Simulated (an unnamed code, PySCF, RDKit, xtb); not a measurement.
# Which structure has the formula C3H4LiMg?

Only the formula C3H4LiMg is given (odd number of electrons). Aim: find the structure of lowest free energy at 298.15 K, then its properties.

Plan: many cheap relaxations first (GFN2-xTB), then density-functional screening, relaxation at B3LYP-D3(BJ)/def2-SVP, vibrations and a final energy. The numbers are computed, not measured.

6 further runs of the same task are left out: 6 set aside as unsound or not needed.

## (1) Possible bonding patterns

All bonding patterns within simple valence rules are listed by program: one Lewis structure each, at most two rings and one unusual centre or charged pair. O–O, O–halogen and N–halogen bonds and N–N–N chains are not drawn. That gives 84 candidates.

c020 [Li]/[C]([MgH])=C\[CH2]; c033 [Li][C@@H]1[CH][CH2][Mg]1; c046 [Li][C@@H]1[CH][C@@H]1[MgH]; c048 [Li][Mg]/[CH]=[C]/C; c082 [Li]/[CH]=[C]/[Mg][CH3]; c086 [Li][Mg]/[CH]=[C]\C; c090 [Li][Mg]/[C]=C\C; c092 [Li][Mg][C]([CH2])=C; c093 [Li][Mg]/[C]=C/C; c102 [Li]/[CH]=C\[CH2][Mg]; c105 [Li][C](=C)[Mg][CH2]; c142 [Li]/[CH]=[C](/C)[Mg]; c143 [Li][Mg][CH]1[CH]C1; c150 [Li]/[CH]=C/[CH2][Mg]; c156 [Li][C@H]([MgH])[C]=C; c162 [Li]/[C](C)=[CH]\[Mg]; c174 [Li][CH][Mg][CH]=C; c187 [Li][C@@H]1C[C]1[MgH]; c199 [Li][CH2]/C=[CH]\[Mg]; c215 [Li]/[C]=[C](/C)[MgH]; c230 [Li][CH2][Mg][C]=C; c241 [Li]/[C]([MgH])=[C]\C; c253 [Li]/[CH]=C/[CH][MgH]; c267 [Li][C@H]1[Mg][C@@H]1[CH2]; c306 [Li][CH][C@@H]1[CH2][Mg]1; c334 [Li][C](=[CH])[Mg][CH3]; c339 [Li]/[C]([MgH])=C/[CH2]; c343 [Li]/[C](C)=[C]\[MgH]; c344 [Li][C]1[CH2][Mg][CH2]1; c359 [Li][C@H]([Mg])C=C; c378 [Li]/[CH]=[C](\C)[Mg]; c398 [Li][C@@H]1[Mg][C@@H]1[CH2]; c420 [Li][C]1C[C@@H]1[MgH]; c442 [Li][Mg][CH2][C]=C; c454 [Li][CH2][Mg][CH]=[CH]; c477 [Li][C]1[Mg][C@@H]1C; c486 [Li][C@H]1C[C@@H]1[Mg]; c494 [Li][CH]1[CH][Mg][CH2]1; c525 [Li]/[C]([Mg])=C/C; c534 [Li]/[CH]=C\[CH][MgH]; and 44 more.

Candidates are built by distance geometry, with a force field where one applies, in up to four conformers (letters a to d). 16 starts with atoms placed at random are added, to find patterns that the rules miss.

## (2) Cheap relaxation of all starts

All 213 starts are relaxed the same way. One of them, c658a (enumerated, embedded by distance geometry and UFF), in full:

File start.xyz:

```xyz
9
c658a
C      0.303420     0.924518    -0.132203
C     -0.330161     0.552181     1.204568
C     -0.358372     1.762257     2.127866
Li     1.968645     2.084777     0.253576
Mg     1.053240     0.196217     2.839822
H      0.628522     0.007694    -0.628863
H     -0.408102     1.491849    -0.785468
H     -1.325403     0.037296     1.118975
H     -1.215131     1.691535     2.795415
```

Command:

```bash
$ xtb start.xyz --gfn 2 --opt --uhf 1
```

The program printed (excerpt; [...] marks lines left out):

```text
* xtb version 6.7.1
[...]
          :  # basis functions                  30          :
[...]
          :  # electrons                        19          :
[...]
          :  Hamiltonian                  GFN2-xTB          :
[...]
          :  net charge                          0          :
          :  unpaired electrons                  1          :
[...]
   *** convergence criteria satisfied after 17 iterations ***
[...]
   *** GEOMETRY OPTIMIZATION CONVERGED AFTER 53 ITERATIONS ***
[...]
   *** convergence criteria satisfied after 3 iterations ***
[...]
         ::                     SUMMARY                     ::
         :::::::::::::::::::::::::::::::::::::::::::::::::::::
         :: total energy              -9.139049928566 Eh    ::
         :: gradient norm              0.000994209938 Eh/a0 ::
         :: HOMO-LUMO gap              1.429064081036 eV    ::
         ::.................................................::
         :: SCC energy                -9.284805817594 Eh    ::
         :: -> isotropic ES            0.044196074205 Eh    ::
         :: -> anisotropic ES          0.003856197655 Eh    ::
         :: -> anisotropic XC          0.002898012968 Eh    ::
         :: -> dispersion             -0.004321648343 Eh    ::
         :: repulsion energy           0.145755889028 Eh    ::
         :: add. restraining           0.000000000000 Eh    ::
         :: total charge              -0.000000000000 e     ::
         :::::::::::::::::::::::::::::::::::::::::::::::::::::
[...]
        10        1.0000           -0.2393147              -6.5121 (HOMO)
        11                         -0.1867976              -5.0830 (LUMO)
[...]
          | TOTAL ENERGY               -9.139049928566 Eh   |
          | GRADIENT NORM               0.000994209938 Eh/α |
          | HOMO-LUMO GAP               1.429064081036 eV   |
           -------------------------------------------------
[...]
```

## (3) What the search left

213 of the 213 relaxations converged; 105 ended on a minimum already found. 108 distinct structures remain, the lowest 22 here:

| label | start | SMILES after | spin | energy (kcal/mol) | note |
| --- | --- | --- | --- | --- | --- |
| c488 | random | [CH]1[Mg][LiH]2[CH2][C]12 ‡ | doublet | 0.0 |  |
| c065 | random | [CH2][C]1[LiH][MgH][C]1 ‡ | doublet | 12.8 |  |
| c683 | random | [H]1[LiH]2[Mg][C]3[CH]1[CH]23 ‡ | doublet | 14.8 |  |
| c139 | random | [CH]1[MgH][LiH]2[CH][C]12 ‡ | doublet | 15.8 |  |
| c533 | random | [LiH]1[CH]2[CH][Mg]1[CH]2 ‡ | doublet | 16.1 |  |
| c215a | drawn | [CH3][C][C]1[Li][MgH]1 ‡ | doublet | 16.6 | bonds changed |
| c215b | drawn | [CH3][C][C]1[Li][MgH]1 ‡ | doublet | 16.6 | bonds changed |
| c946a | drawn | [CH3][C][C]1[Li][MgH]1 ‡ | doublet | 16.9 | bonds changed |
| c343a | drawn | [CH3][C]1[Li]2[MgH][C]21 ‡ | doublet | 17.5 | bonds changed |
| c241a | drawn | [CH3][C]1[Li]2[MgH][C]21 ‡ | doublet | 17.7 | bonds changed |
| c550 | random | [LiH]1[Mg][C]2[CH][CH2]12 ‡ | doublet | 18.3 |  |
| c420a | drawn | [LiH]1[Mg][C]2[CH][CH2]12 ‡ | doublet | 18.3 | bonds changed |
| c911b | drawn | [CH]1[MgH][Li]2[CH2][C]12 ‡ | doublet | 19.4 | bonds changed |
| c626a | drawn | [CH]1[Li]2[MgH][CH2][C]12 ‡ | doublet | 19.7 | bonds changed |
| c156b | drawn | [CH2][C]1[Li][MgH][CH]1 ‡ | doublet | 21.1 | bonds changed |
| c156c | drawn | [CH2][C]1[Li][MgH][CH]1 ‡ | doublet | 21.1 | bonds changed |
| c650 | random | [H]1[LiH]2[CH]3[C][Mg]2[CH]13 ‡ | doublet | 25.9 |  |
| c033b | drawn | [Li]1[CH][CH]2[CH2][Mg]12 ‡ | doublet | 27.4 | bonds changed |
| c102a | drawn | [H]1[Li]2[CH][CH][CH]1[Mg]2 ‡ | doublet | 27.5 | bonds changed |
| c398b | drawn | [H]1[CH][CH][CH]2[Mg][Li]12 ‡ | doublet | 29.1 | bonds changed |
| c494a | drawn | [CH2][CH][CH]1[Li][Mg]1 ‡ | doublet | 29.2 | bonds changed |
| c994b | drawn | [Li]1[C]2[CH][MgH][CH2]12 ‡ | doublet | 29.5 | bonds changed |

‡ marks the bonded skeleton alone, with all bonds drawn single: no Lewis structure was assigned that passes a check against the bond lengths.

GFN2-xTB has no spin polarisation, so it can't rank spin states and is rough for open shells.

## (4) Single points on the low minima

A choice of the minima (the low ones first, few conformers of a pattern, up to a cap) and the lowest that fell apart get a single point at r2SCAN-D4/def2-SVP on the tight-binding geometry, and one at HF/STO-3G for comparison. Within 30 kcal/mol but not screened, among others: c946a, c033b, c102a, c398b, c494a, c994b. The first, c488:

File input.yaml:

```yaml
crystal:
  periodic: [false, false, false]
  atoms:
    - symbol: C
      position_ang: [-0.641987, -1.073524, -0.664409]
    - symbol: C
      position_ang: [0.058924, 0.047962, -0.611961]
    - symbol: C
      position_ang: [0.565127, 1.176083, -0.332332]
    - symbol: Li
      position_ang: [-1.908861, 0.575433, 0.220754]
    - symbol: Mg
      position_ang: [-0.042882, 1.653648, 1.754939]
    - symbol: H
      position_ang: [1.308982, 1.713439, -0.904723]
    - symbol: H
      position_ang: [-3.129297, 1.066755, 0.780156]
    - symbol: H
      position_ang: [-1.505527, -1.157630, -1.308509]
    - symbol: H
      position_ang: [-0.219489, -2.003827, -0.319474]
basis:
  gaussian:
    orbitals: def2-SVP
magnetization:
  spin_polarized: true
  initial_magnetization: 1
hamiltonian:
  xc: r2scan
  dispersion: d4
scf:
  lower_state_search: off
```

Command:

```bash
$ dft run input.yaml --threads 2 --pin off --max-ram 4350MiB --events-out events.jsonl --progress --plain --runs-dir runs
```

The program printed (excerpt; [...] marks lines left out):

```text
Warning: RAYON_NUM_THREADS=2 ignored (pool sized by the plan → 2); use --threads N
Functional definition: r2SCAN
  name "r2SCAN"
[...]
1021 factors; their error is unknown
[...]
mean field -8814.48434329 eV, -323.9263249438 hartree, gradient 5.4e-6 eV, S^2 0.757394; 0 other end points of the search recorded, 0 dependent functions left out
reference -8814.48437476 eV, -323.9263261002 hartree; 19, 18 occupied and 70, 71 virtual orbitals, 1021 factors
Total energy: -8814.52602009 eV, -323.9278565380 hartree
Checks for a lower state left out: stability, starts, cluster_reference, orbital_swaps, neighbouring_geometries, increment
```

It took 7.2 s on 2 threads of Arm Neoverse N1, shared host.

Relative energies in kcal/mol, each column from its lowest structure that stays in one piece:

| label | SMILES | spin | GFN2-xTB | HF/STO-3G | r2SCAN-D4/def2-SVP |
| --- | --- | --- | --- | --- | --- |
| c241a | [CH3][C]1[Li]2[MgH][C]21 ‡ | doublet | 17.7 | 0.0 | 0.0 |
| c343a | [CH3][C]1[Li]2[MgH][C]21 ‡ | doublet | 17.5 | 0.2 | 0.1 |
| c215b | [CH3][C][C]1[Li][MgH]1 ‡ | doublet | 16.6 | 11.2 | 0.1 |
| c215a | [CH3][C][C]1[Li][MgH]1 ‡ | doublet | 16.6 | 11.6 | 0.1 |
| c911b | [CH]1[MgH][Li]2[CH2][C]12 ‡ | doublet | 19.4 | 31.5 | 6.4 |
| c626a | [CH]1[Li]2[MgH][CH2][C]12 ‡ | doublet | 19.7 | 29.9 | 9.0 |
| c156b | [CH2][C]1[Li][MgH][CH]1 ‡ | doublet | 21.1 | 37.3 | 9.4 |
| c156c | [CH2][C]1[Li][MgH][CH]1 ‡ | doublet | 21.1 | 37.3 | 9.5 |
| c488 | [CH]1[Mg][LiH]2[CH2][C]12 ‡ | doublet | 0.0 | 49.2 | 30.0 |
| c065 | [CH2][C]1[LiH][MgH][C]1 ‡ | doublet | 12.8 | 27.7 | 42.4 |
| c550 | [LiH]1[Mg][C]2[CH][CH2]12 ‡ | doublet | 18.3 | 67.4 | 48.8 |
| c420a | [LiH]1[Mg][C]2[CH][CH2]12 ‡ | doublet | 18.3 | 67.7 | 49.1 |
| c533 | [LiH]1[CH]2[CH][Mg]1[CH]2 ‡ | doublet | 16.1 | 39.6 | 55.9 |
| c683 | [H]1[LiH]2[Mg][C]3[CH]1[CH]23 ‡ | doublet | 14.8 | 67.0 | 56.5 |
| c139 | [CH]1[MgH][LiH]2[CH][C]12 ‡ | doublet | 15.8 | 67.2 | 73.1 |
| c650 | [H]1[LiH]2[CH]3[C][Mg]2[CH]13 ‡ | doublet | 25.9 | 68.1 | 78.6 |

‡ marks the bonded skeleton alone, with all bonds drawn single: no Lewis structure was assigned that passes a check against the bond lengths.

Measured from c241a, GFN2-xTB misplaces c139 by 75 kcal/mol against r2SCAN-D4/def2-SVP, so minima dropped on its energies alone could hide the lowest isomer.

## (5) A second chance for lost patterns

Some ordinary bonding patterns rearranged or fell apart under GFN2-xTB. Their starts are relaxed at r2SCAN-D4/def2-SVP instead (label ending in r). The first, c033ar:

File input.yaml:

```yaml
crystal:
  periodic: [false, false, false]
  atoms:
    - {symbol: C, position_ang: [-1.482995, 0.536520, 1.265888]}
    - {symbol: C, position_ang: [-0.971334, 0.947812, -0.163213]}
    - {symbol: C, position_ang: [0.424106, 0.393855, -0.205478]}
    - {symbol: Li, position_ang: [-3.088636, -0.732302, 1.146415]}
    - {symbol: Mg, position_ang: [0.347103, -0.392154, 1.736255]}
    - {symbol: H, position_ang: [-1.638491, 1.464342, 1.868577]}
    - {symbol: H, position_ang: [-1.610217, 0.448050, -0.919846]}
    - {symbol: H, position_ang: [1.159641, 1.219975, -0.304322]}
    - {symbol: H, position_ang: [0.557264, -0.394444, -0.997342]}
basis:
  gaussian:
    orbitals: def2-SVP
magnetization:
  spin_polarized: true
  initial_magnetization: 1
hamiltonian:
  xc: r2scan
  dispersion: d4
relax:
  f_tol: 0.01
```

Command:

```bash
$ dft run input.yaml --threads 2 --pin off --max-ram 4350MiB --events-out events.jsonl --progress --plain --runs-dir runs
```

The program printed (excerpt; [...] marks lines left out):

```text
Warning: RAYON_NUM_THREADS=2 ignored (pool sized by the plan → 2); use --threads N
[...]
[... 2 set-up lines as earlier in the session ...]
[...]
1021 factors; their error is unknown
[...]
mean field -8813.06839754 eV, -323.8742898972 hartree, gradient 1.1e-5 eV, S^2 1.173876; 8 other end points of the search recorded, 0 dependent functions left out
[...]
reference -8813.06843565 eV, -323.8742912977 hartree; 19, 18 occupied and 70, 71 virtual orbitals, 1021 factors
[...]
Atom 4 at     0.203466    -0.617486     1.592178 Å, force    -0.001108     0.001510    -0.000951 eV/Å
Atom 5 at    -1.140934     1.274935     1.702222 Å, force    -0.001607     0.000008     0.002320 eV/Å
Atom 6 at    -1.404058    -0.379343    -0.875067 Å, force    -0.001934    -0.001708    -0.000807 eV/Å
Atom 7 at     0.860695     1.459698     0.148178 Å, force     0.000646     0.001123    -0.000368 eV/Å
Atom 8 at     0.890231     0.320280    -1.308990 Å, force    -0.000435     0.000351    -0.001191 eV/Å
Dipole moment:    -1.269244    -0.247724     0.365531 e Å
```

It took 2.9 min on 2 threads of Arm Neoverse N1, shared host.

Energies at r2SCAN-D4/def2-SVP after that relaxation, from the lowest structure of the screen (which was not relaxed at this level):

| label | SMILES | spin | energy (kcal/mol) |
| --- | --- | --- | --- |
| c033ar | [Li][CH]1[CH]2[CH2][Mg]12 ‡ | doublet | -1.0 |
| c046ar | [H]1[Li]2[CH]3[CH]4[Mg]1[CH]234 ‡ | doublet | 34.0 |

‡ marks the bonded skeleton alone, with all bonds drawn single: no Lewis structure was assigned that passes a check against the bond lengths.

## (6) Third filter: density-functional geometries

6 candidates are relaxed at B3LYP-D3(BJ)/def2-SVP (chosen among the lowest in one piece). The first, c033ar:

File input.yaml:

```yaml
crystal:
  periodic: [false, false, false]
  atoms:
    - {symbol: C, position_ang: [-1.703940, 0.543666, 1.050672]}
    - {symbol: C, position_ang: [-0.952384, 0.293869, -0.121461]}
    - {symbol: C, position_ang: [0.430049, 0.573636, -0.348232]}
    - {symbol: Li, position_ang: [-3.486685, 0.022400, 1.587435]}
    - {symbol: Mg, position_ang: [0.203466, -0.617486, 1.592178]}
    - {symbol: H, position_ang: [-1.140934, 1.274935, 1.702222]}
    - {symbol: H, position_ang: [-1.404058, -0.379343, -0.875067]}
    - {symbol: H, position_ang: [0.860695, 1.459698, 0.148178]}
    - {symbol: H, position_ang: [0.890231, 0.320280, -1.308990]}
basis:
  gaussian:
    orbitals: def2-SVP
magnetization:
  spin_polarized: true
  initial_magnetization: 1
hamiltonian:
  xc: {name: B3LYP}
  dispersion: d3bj
relax:
  f_tol: 0.003
```

Command:

```bash
$ dft run input.yaml --threads 2 --pin off --max-ram 4350MiB --events-out events.jsonl --progress --plain --runs-dir runs
```

The program printed (excerpt; [...] marks lines left out):

```text
Warning: RAYON_NUM_THREADS=2 ignored (pool sized by the plan → 2); use --threads N
[...]
Functional definition: B3LYP
  name "B3LYP"
[...]
1015 factors; integrals over basis functions are off by at most 3.2e-4 eV
[...]
mean field -8819.32197250 eV, -324.1041045381 hartree, gradient 2.8e-5 eV, S^2 0.753046; 2 other end points of the search recorded, 0 dependent functions left out
[...]
Atom 4 at     0.263611    -0.632224     1.578771 Å, force     0.000015     0.000141    -0.000108 eV/Å
Atom 5 at    -1.150109     1.264484     1.726287 Å, force    -0.000204    -0.000309     0.000178 eV/Å
Atom 6 at    -1.416385    -0.373135    -0.857905 Å, force     0.000018     0.000007    -0.000099 eV/Å
Atom 7 at     0.848850     1.480286     0.120446 Å, force    -0.000116     0.000113     0.000105 eV/Å
Atom 8 at     0.878190     0.301083    -1.295698 Å, force    -0.000050     0.000017    -0.000097 eV/Å
Dipole moment:    -1.242260    -0.256075     0.340957 e Å
```

Run time: 80 s. Hardware: 2 threads of Arm Neoverse N1, shared host.

Energy change by step (eV): 0.0000, -0.0042, -0.0051, -0.0055, -0.0061, 0.3067, -0.0064, -0.0064, -0.0064, -0.0065, -0.0065.

After the run. Bond lengths: C1–C2 1.406 Å, C2–C3 1.437 Å, C1–Li4 1.917 Å, C2–Mg5 2.279 Å, C3–Mg5 2.264 Å, C1–H6 1.125 Å, C2–H7 1.105 Å, C3–H8 1.101 Å, C3–H9 1.094 Å. Some angles: C1–C2–C3 127.6°, C1–C2–Mg5 75.3°, C3–C2–Mg5 71.0°, C2–C1–Li4 130.6°, C2–C3–Mg5 72.2°, C2–Mg5–C3 36.9°, C1–C2–H7 117.1°, C3–C2–H7 114.0°, Mg5–C2–H7 118.6°, C2–C1–H6 110.1°.

## (7) After refinement

| label | spin | r2SCAN-D4/def2-SVP (kcal/mol) | B3LYP-D3(BJ)/def2-SVP, relaxed (kcal/mol) | time | note |
| --- | --- | --- | --- | --- | --- |
| c343a | doublet | 0.1 | 0.0 | 67 s | same minimum as c241a |
| c241a | doublet | 0.0 | 0.0 | 62 s |  |
| c215a | doublet | 0.1 | 0.1 | 68 s | same minimum as c215b |
| c215b | doublet | 0.1 | 0.1 | 56 s |  |
| c911b | doublet | 6.4 | 4.4 | 1.8 min | rearranged to [CH2]1[C]2[CH]3[MgH][Li]123 ‡ |
| c033ar | doublet | -1.0 | 7.9 | 80 s |  |

‡ marks the bonded skeleton alone, with all bonds drawn single: no Lewis structure was assigned that passes a check against the bond lengths.

c343a: Bond lengths: C1–C2 1.464 Å, C1–C3 1.237 Å, C3–Li4 2.053 Å, C3–Mg5 2.148 Å, C2–H6 1.104 Å, C2–H7 1.102 Å, C2–H8 1.102 Å, Mg5–H9 1.708 Å. Some angles: C2–C1–C3 175.2°, C1–C3–Li4 87.8°, C1–C3–Mg5 171.9°, Li4–C3–Mg5 84.1°, C1–C2–H6 112.5°, C1–C2–H7 110.8°, C1–C2–H8 110.8°, C3–Mg5–H9 140.6°, H6–C2–H7 107.4°, H6–C2–H8 107.4°.

c241a: Bond lengths: C1–C2 1.237 Å, C2–C3 1.464 Å, C1–Li4 2.054 Å, C1–Mg5 2.149 Å, Mg5–H6 1.708 Å, C3–H7 1.102 Å, C3–H8 1.103 Å, C3–H9 1.103 Å. Some angles: C1–C2–C3 175.2°, C2–C1–Li4 88.7°, C2–C1–Mg5 172.6°, Li4–C1–Mg5 83.9°, C2–C3–H7 110.4°, C2–C3–H8 111.5°, C2–C3–H9 112.0°, C1–Mg5–H6 140.3°, H7–C3–H8 107.5°, H7–C3–H9 107.3°.

c215a: Bond lengths: C1–C2 1.241 Å, C2–C3 1.461 Å, C1–Li4 1.955 Å, C1–Mg5 2.263 Å, C3–H6 1.102 Å, C3–H7 1.102 Å, C3–H8 1.103 Å, Mg5–H9 1.720 Å. Some angles: C1–C2–C3 178.3°, C2–C1–Li4 175.8°, C2–C1–Mg5 93.1°, Li4–C1–Mg5 82.6°, C2–C3–H6 111.1°, C2–C3–H7 111.1°, C2–C3–H8 110.9°, C1–Mg5–H9 131.9°, H6–C3–H7 108.0°, H6–C3–H8 107.8°.

c215b: Bond lengths: C1–C2 1.241 Å, C2–C3 1.461 Å, C1–Li4 1.956 Å, C1–Mg5 2.263 Å, C3–H6 1.102 Å, C3–H7 1.102 Å, C3–H8 1.103 Å, Mg5–H9 1.720 Å. Some angles: C1–C2–C3 178.3°, C2–C1–Li4 175.8°, C2–C1–Mg5 93.2°, Li4–C1–Mg5 82.6°, C2–C3–H6 111.1°, C2–C3–H7 111.1°, C2–C3–H8 110.9°, C1–Mg5–H9 131.9°, H6–C3–H7 108.0°, H6–C3–H8 107.8°.

## (8) Harmonic analysis of the finalists

The lowest few in one piece go on as finalists. Harmonic vibrations at B3LYP-D3(BJ)/def2-SVP test each finalist and give the zero-point energy and the thermal terms. The first, c241a:

File input.yaml:

```yaml
crystal:
  periodic: [false, false, false]
  atoms:
    - {symbol: C, position_ang: [-1.369964, 0.489062, 0.868422]}
    - {symbol: C, position_ang: [-0.462824, 0.183908, 0.085279]}
    - {symbol: C, position_ang: [0.537112, -0.263853, -0.885659]}
    - {symbol: Li, position_ang: [-0.148328, 1.947686, 1.641387]}
    - {symbol: Mg, position_ang: [-2.775245, 1.219952, 2.320718]}
    - {symbol: H, position_ang: [-4.363710, 0.927086, 2.876575]}
    - {symbol: H, position_ang: [0.077931, -0.938785, -1.626550]}
    - {symbol: H, position_ang: [1.356593, -0.816505, -0.396867]}
    - {symbol: H, position_ang: [0.981622, 0.579697, -1.440268]}
basis:
  gaussian:
    orbitals: def2-SVP
magnetization:
  spin_polarized: true
  initial_magnetization: 1
hamiltonian:
  xc: {name: B3LYP}
  dispersion: d3bj
scf:
  lower_state_search: off
phonons: {}
```

Command:

```bash
$ dft run input.yaml --threads 2 --pin off --max-ram 4350MiB --events-out events.jsonl --progress --plain --runs-dir runs
```

The program printed (excerpt; [...] marks lines left out):

```text
Warning: RAYON_NUM_THREADS=2 ignored (pool sized by the plan → 2); use --threads N
[... 2 set-up lines as earlier in the session ...]
[...]
1006 factors; integrals over basis functions are off by at most 4.1e-4 eV
[...]
mean field -8819.70671850 eV, -324.1182436929 hartree, gradient 5.9e-6 eV, S^2 0.750871; 0 other end points of the search recorded, 0 dependent functions left out
[...]
reference -8819.70702739 eV, -324.1182550444 hartree; 19, 18 occupied and 70, 71 virtual orbitals, 1006 factors
[...]
WARN: phonons: modes at or below zero, which the zero-point energy, F, S and C_V leave out: 1, the lowest at -9.09 cm⁻¹. A minimum has none, and a first-order saddle one
[...]
Atom 7 at     1.356593    -0.816505    -0.396867 Å, force     0.000416     0.000138    -0.000278 eV/Å
Atom 8 at     0.981622     0.579697    -1.440268 Å, force     0.000534    -0.000031     0.000267 eV/Å
Dipole moment:     1.200462     0.065059    -0.569597 e Å
Vibrations: -9.09 101.14 114.52 258.82 285.38 311.48 349.13 365.31 382.16 513.26 972.92 1024.13 1040.30 1390.27 1442.83 1449.26 1567.12 2155.67 3018.77 3093.31 3101.68 cm⁻¹, zero-point energy 1.421941 eV
Checks for a lower state left out: stability, starts, cluster_reference, orbital_swaps, neighbouring_geometries, increment
```

Wall time 3 min (2 threads of Arm Neoverse N1, shared host).

## (9) Zero-point energy and free-energy terms

At 298.15 K and 1 atm, ideal gas, rigid rotor and harmonic oscillator:

| label | SMILES | spin | point group | lowest mode (cm⁻¹) | zero-point (kcal/mol) | G − E (kcal/mol) |
| --- | --- | --- | --- | --- | --- | --- |
| c241a | [CH3][C]1[Li]2[MgH][C]21 ‡ | doublet | C1 | 9i | 32.8 | 13.0 |
| c215b | [CH3][C][C]1[Li][MgH]1 ‡ | doublet | Cs | 58 | 32.9 | 12.7 |
| c911b | [CH2]1[C]2[CH]3[MgH][Li]123 ‡ | doublet | Cs | 48 | 32.0 | 12.5 |
| c033ar | [Li][CH]1[CH]2[CH2][Mg]12 ‡ | doublet | C1 | 98 | 35.8 | 16.5 |

Chiral structures get −RT ln 2 for their mirror image.

‡ marks the bonded skeleton alone, with all bonds drawn single: no Lewis structure was assigned that passes a check against the bond lengths.

c241a keeps an imaginary mode, a small one that points to a nearly free motion; the harmonic terms are rough for it.

(Part 1 of 2 ends here.)
